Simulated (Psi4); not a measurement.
# One shape, several levels: triplet ZnHOF

We compute a comparison of 4 runs (UB3LYP/def2-TZVP, UBHLYP/def2-TZVP, UCAM-B3LYP/def2-TZVP, UM06-2X/def2-TZVP) of triplet ZnHOF. 

The results are computed with Psi4 1.11.

2 further runs of the same task are left out: 2 set aside as unsound or not needed.

### 1 The structure to begin with

ZnHOF: 4 atoms, total charge 0, spin state triplet. SMILES of the parent species: `[OH][Zn][F]`. The coordinates come from a PBE0-D4/def2-TZVP relaxation. That shape belongs to the parent species and isn't relaxed for this state.

Bond lengths: O1–Zn2 1.759 Å, Zn2–F3 1.739 Å, O1–H4 0.959 Å. Angles: O1–Zn2–F3 176.0°, Zn2–O1–H4 115.0°.

### 2 A single-point energy at UB3LYP/def2-TZVP (run 1)

Contents of fhozn.py:

```python
import psi4

psi4.set_memory(1600000000)
psi4.set_num_threads(1)
psi4.core.set_output_file('psi4.out', False)

m = psi4.geometry("""
0 3
O     -1.142400     0.290900    -0.276000
Zn     0.408800    -0.296000     0.310600
F      1.882200    -0.937700     0.974300
H     -1.093100     0.882500    -1.029300
symmetry c1
""")

options = {'basis': 'def2-TZVP', 'reference': 'uks', 'puream': True, 'e_convergence': 1e-09, 'd_convergence': 1e-08, 'scf_type': 'pk', 'dft_radial_points': 99, 'dft_spherical_points': 590, 'maxiter': 200}
psi4.set_options(options)

e_tot, wfn = psi4.energy('b3lyp', return_wfn=True)
psi4.oeprop(wfn, 'MULLIKEN_CHARGES', 'DIPOLE', 'MAYER_INDICES', title='B3LYP')
print(f'total energy {e_tot:.8f} hartree = {e_tot * 27.211386:.5f} eV')
```

Launch:

```sh
$ python fhozn.py
```

psi4.out:

```text
[...]
  Running in c1 symmetry.
[...]
  Nuclear repulsion =  177.670500911699264
[...]
  Multiplicity = 3
[...]
  Nalpha       = 25
  Nbeta        = 23
[...]
    Number of basis functions: 116
[...]
   @UKS iter   1: -1952.35177517608258   -2.67891e-01   3.62585e-02 ADIIS/DIIS
[...]
   @UKS iter  17: -1955.04873292275215   -3.77440e-11   9.88455e-09 DIIS
[...]
   @S^2 Observed:                2.006122825E+00
[...]
  @UKS Final Energy: -1955.04873292275215
   => Energetics <=
    Nuclear Repulsion Energy =            177.6705009116992642
    One-Electron Energy =               -3079.3543657314330630
    Two-Electron Energy =                1019.6136354771305150
    DFT Exchange-Correlation Energy =     -72.9785035801489954
    Empirical Dispersion Energy =           0.0000000000000000
    VV10 Nonlocal Energy =                  0.0000000000000000
    Total Energy =                      -1955.0487329227519240
[...]
 Multipole Moments:
 ------------------------------------------------------------------------------------
     Multipole            Electronic (a.u.)      Nuclear  (a.u.)        Total (a.u.)
 ------------------------------------------------------------------------------------
 L = 1.  Multiply by 2.5417464519 to convert [e a0] to [Debye]
 Dipole X            :          1.5524635           -2.7434180           -1.1909545
 Dipole Y            :         -1.0225603            1.6529198            0.6303595
 Dipole Z            :          1.1375508           -1.8153139           -0.6777632
 Magnitude           :                                                    1.5083397
[...]
  Mulliken Charges: (a.u.)
   Center  Symbol    Alpha    Beta     Spin     Total
       1     O     4.44549  3.65234  0.79315 -0.09783
       2    ZN    15.32527 14.43310  0.89217  0.24163
       3     F     4.79446  4.60131  0.19316 -0.39577
       4     H     0.43478  0.31325  0.12152  0.25197
   Total alpha = 25.00000, Total beta = 23.00000, Total charge = -0.00000
  Mayer Bond Indices:
  Total Bond Index:
  Irrep: 1 Size: 4 x 4
[...]
```

The script printed:

```text
total energy -1955.04873292 hartree = -53199.58572 eV
```

It took 51 s on 1 thread of Intel Xeon Platinum 8259CL at 2.50GHz (Skylake/Cascade Lake), shared host; peak memory 0.69 GiB.

### 3 The energy at UBHLYP/def2-TZVP (run 2)

Contents of fhozn.json:

```json
{
  "schema_name": "qcschema_input",
  "schema_version": 1,
  "molecule": {
    "schema_name": "qcschema_molecule",
    "schema_version": 2,
    "symbols": ["O", "Zn", "F", "H"],
    "geometry": [-2.15882312, 0.54972133, -0.52156441, 0.77252004, -0.55935893, 0.58694893, 3.55684251, -1.77199619, 1.84116016, -2.06565963, 1.6676833, -1.9450951],
    "molecular_charge": 0,
    "molecular_multiplicity": 3,
    "fix_symmetry": "c1"
  },
  "driver": "energy",
  "model": {
    "method": "bhhlyp",
    "basis": "def2-TZVP"
  },
  "keywords": {
    "reference": "uks",
    "puream": true,
    "e_convergence": 1e-09,
    "d_convergence": 1e-08,
    "scf_type": "pk",
    "dft_radial_points": 99,
    "dft_spherical_points": 590,
    "maxiter": 200,
    "scf_properties": ["DIPOLE", "MAYER_INDICES", "MULLIKEN_CHARGES"]
  }
}
```

Launch:

```sh
$ psi4 --qcschema fhozn.json -n 1 --memory 1600MB
```

stdout:

```text
[...]
  Running in c1 symmetry.
[...]
  Nuclear repulsion =  177.670501132523498
[...]
  Multiplicity = 3
[...]
  Nalpha       = 25
  Nbeta        = 23
[...]
    Number of basis functions: 116
[...]
   @UKS iter   1: -1952.45300257237091   -1.00631e+00   3.43302e-02 ADIIS/DIIS
[...]
   @UKS iter  16: -1954.87924238641540   -1.29603e-11   5.65093e-09 DIIS
[...]
   @S^2 Observed:                2.005074220E+00
[...]
  @UKS Final Energy: -1954.87924238641540
   => Energetics <=
    Nuclear Repulsion Energy =            177.6705011325234977
    One-Electron Energy =               -3080.4675438080657841
    Two-Electron Energy =                 994.3254777050111670
    DFT Exchange-Correlation Energy =     -46.4076774158841019
    Empirical Dispersion Energy =           0.0000000000000000
    VV10 Nonlocal Energy =                  0.0000000000000000
    Total Energy =                      -1954.8792423864153989
[...]
 Multipole Moments:
 ------------------------------------------------------------------------------------
     Multipole            Electronic (a.u.)      Nuclear  (a.u.)        Total (a.u.)
 ------------------------------------------------------------------------------------
 L = 1.  Multiply by 2.5417464519 to convert [e a0] to [Debye]
 Dipole X            :          1.0519841           -2.7434180           -1.6914338
 Dipole Y            :         -0.9005472            1.6529198            0.7523726
 Dipole Z            :          1.0334785           -1.8153139           -0.7818355
 Magnitude           :                                                    2.0095471
[...]
  Mulliken Charges: (a.u.)
   Center  Symbol    Alpha    Beta     Spin     Total
       1     O     4.47777  3.55225  0.92552 -0.03002
       2    ZN    15.27495 14.40931  0.86564  0.31575
       3     F     4.79668  4.73611  0.06057 -0.53278
       4     H     0.45061  0.30234  0.14827  0.24706
   Total alpha = 25.00000, Total beta = 23.00000, Total charge = -0.00000
  Mayer Bond Indices:
  Total Bond Index:
  Irrep: 1 Size: 4 x 4
[...]
```

The result, in JSON:

```text
{
 "driver": "energy",
 "model": {
  "method": "bhhlyp",
  "basis": "def2-TZVP"
 },
 "success": true,
 "return_result": -1954.8792423864154,
 "properties": {
  "calcinfo_nbasis": 116,
  "calcinfo_nmo": 116,
  "calcinfo_nalpha": 25,
  "calcinfo_nbeta": 23,
  "calcinfo_natom": 4,
  "nuclear_repulsion_energy": 177.6705011325235,
  "return_energy": -1954.8792423864154,
  "scf_one_electron_energy": -3080.467543808066,
  "scf_two_electron_energy": 994.3254777050112,
  "scf_xc_energy": -46.4076774158841,
  "scf_dipole_moment": [-1.6914338308446402, 0.7523726331498425, -0.7818354764111239],
  "scf_total_energy": -1954.8792423864154,
  "scf_iterations": 16
 }
}
```

It took 47 s on 1 thread of Intel Xeon Platinum 8259CL at 2.50GHz (Skylake/Cascade Lake), shared host; peak memory 0.69 GiB.

Run 3 isn't shown in full; the table further down has it.

### 4 A single-point energy at UM06-2X/def2-TZVP (run 4)

Contents of input.json:

```json
{
 "schema_name": "qcschema_input",
 "schema_version": 1,
 "molecule": {
  "schema_name": "qcschema_molecule",
  "schema_version": 2,
  "symbols": ["O", "Zn", "F", "H"],
  "geometry": [-2.15882312, 0.54972133, -0.52156441, 0.77252004, -0.55935893, 0.58694893, 3.55684251, -1.77199619, 1.84116016, -2.06565963, 1.6676833, -1.9450951],
  "molecular_charge": 0,
  "molecular_multiplicity": 3,
  "fix_symmetry": "c1"
 },
 "driver": "energy",
 "model": {
  "method": "m06-2x",
  "basis": "def2-TZVP"
 },
 "keywords": {
  "reference": "uks",
  "puream": true,
  "e_convergence": 1e-09,
  "d_convergence": 1e-08,
  "scf_type": "pk",
  "dft_radial_points": 99,
  "dft_spherical_points": 590,
  "maxiter": 200
 }
}
```

Launch:

```sh
$ psi4 --qcschema input.json -n 1 --memory 1600MB
```

stdout:

```text
[...]
  Running in c1 symmetry.
[...]
  Nuclear repulsion =  177.670501132523498
[...]
  Multiplicity = 3
[...]
  Nalpha       = 25
  Nbeta        = 23
[...]
    Number of basis functions: 116
[...]
   @UKS iter   1: -1952.40957257907257   -9.45844e-01   3.47212e-02 DIIS/ADIIS
[...]
   @UKS iter  16: -1954.89426772294246   -2.11458e-11   8.65492e-09 DIIS
[...]
   @S^2 Observed:                2.006239584E+00
[...]
    Orbital Energies [Eh]
    ---------------------
    Alpha Occupied:
       1A   -349.411078     2A    -42.921858     3A    -37.903197
       4A    -37.901238     5A    -37.900124     6A    -25.151862
       7A    -19.816605     8A     -5.106279     9A     -3.486356
      10A     -3.483406    11A     -3.482765    12A     -1.294240
      13A     -1.225265    14A     -0.755295    15A     -0.696128
      16A     -0.693598    17A     -0.674336    18A     -0.674287
      19A     -0.647354    20A     -0.616310    21A     -0.575938
      22A     -0.469513    23A     -0.433340    24A     -0.432091
      25A     -0.179045
    Alpha Virtual:
[...]
  @UKS Final Energy: -1954.89426772294246
   => Energetics <=
    Nuclear Repulsion Energy =            177.6705011325234977
    One-Electron Energy =               -3080.2290967663711854
    Two-Electron Energy =                 990.5466811776115037
    DFT Exchange-Correlation Energy =     -42.8823532667061542
    Empirical Dispersion Energy =           0.0000000000000000
    VV10 Nonlocal Energy =                  0.0000000000000000
    Total Energy =                      -1954.8942677229424589
[...]
 Multipole Moments:
 ------------------------------------------------------------------------------------
     Multipole            Electronic (a.u.)      Nuclear  (a.u.)        Total (a.u.)
 ------------------------------------------------------------------------------------
 L = 1.  Multiply by 2.5417464519 to convert [e a0] to [Debye]
 Dipole X            :          1.0143646           -2.7434180           -1.7290533
 Dipole Y            :         -0.9399282            1.6529198            0.7129916
 Dipole Z            :          1.0870685           -1.8153139           -0.7282455
 Magnitude           :                                                    2.0070685
[...]
```

The result, in JSON:

```text
{
 "driver": "energy",
 "model": {
  "method": "m06-2x",
  "basis": "def2-TZVP"
 },
 "success": true,
 "return_result": -1954.8942677229425,
 "properties": {
  "calcinfo_nbasis": 116,
  "calcinfo_nmo": 116,
  "calcinfo_nalpha": 25,
  "calcinfo_nbeta": 23,
  "calcinfo_natom": 4,
  "nuclear_repulsion_energy": 177.6705011325235,
  "return_energy": -1954.8942677229425,
  "scf_one_electron_energy": -3080.229096766371,
  "scf_two_electron_energy": 990.5466811776115,
  "scf_xc_energy": -42.882353266706154,
  "scf_dipole_moment": [-1.7290533413026243, 0.7129916027173395, -0.7282454900122681],
  "scf_total_energy": -1954.8942677229425,
  "scf_iterations": 16
 }
}
```

Run time: 61 s. Hardware: 1 thread of Intel Xeon Platinum 8259CL at 2.50GHz (Skylake/Cascade Lake), shared host; peak memory 0.71 GiB.

### 5 All runs side by side

| run | level | properties | energy (Eh) | dipole moment (D) | HOMO energy (eV) | ⟨S²⟩ | wall time |
| --- | --- | --- | --- | --- | --- | --- | --- |
| 1 | UB3LYP/def2-TZVP | (mulliken, dipole, mayer) | -1955.048733 | 3.83 | -3.96 | 2.006 | 51 s |
| 2 | UBHLYP/def2-TZVP | (dipole, mayer, mulliken) | -1954.879242 | 5.11 | -4.73 | 2.005 | 47 s |
| 3 | UCAM-B3LYP/def2-TZVP | (mulliken, mayer, lowdin) | -1955.059770 | 4.75 | -5.17 | 2.004 | 45 s |
| 4 | UM06-2X/def2-TZVP | – | -1954.894268 | 5.10 | -4.87 | 2.006 | 61 s |

### 6 Summary of results

```
                                 quantity           value
                      run 4: total energy  -1954.89427 Eh
                     run 4: dipole moment          5.10 D
run 4: HOMO energy (highest over α and β)        -4.87 eV
                              run 4: ⟨S²⟩           2.006
```

The dipole moment (its size) runs from 3.83 D (UB3LYP/def2-TZVP) to 5.11 D (UBHLYP/def2-TZVP). Totals of different functionals can't be ranked against each other. All runs together took 3.4 min, the longest 61 s.
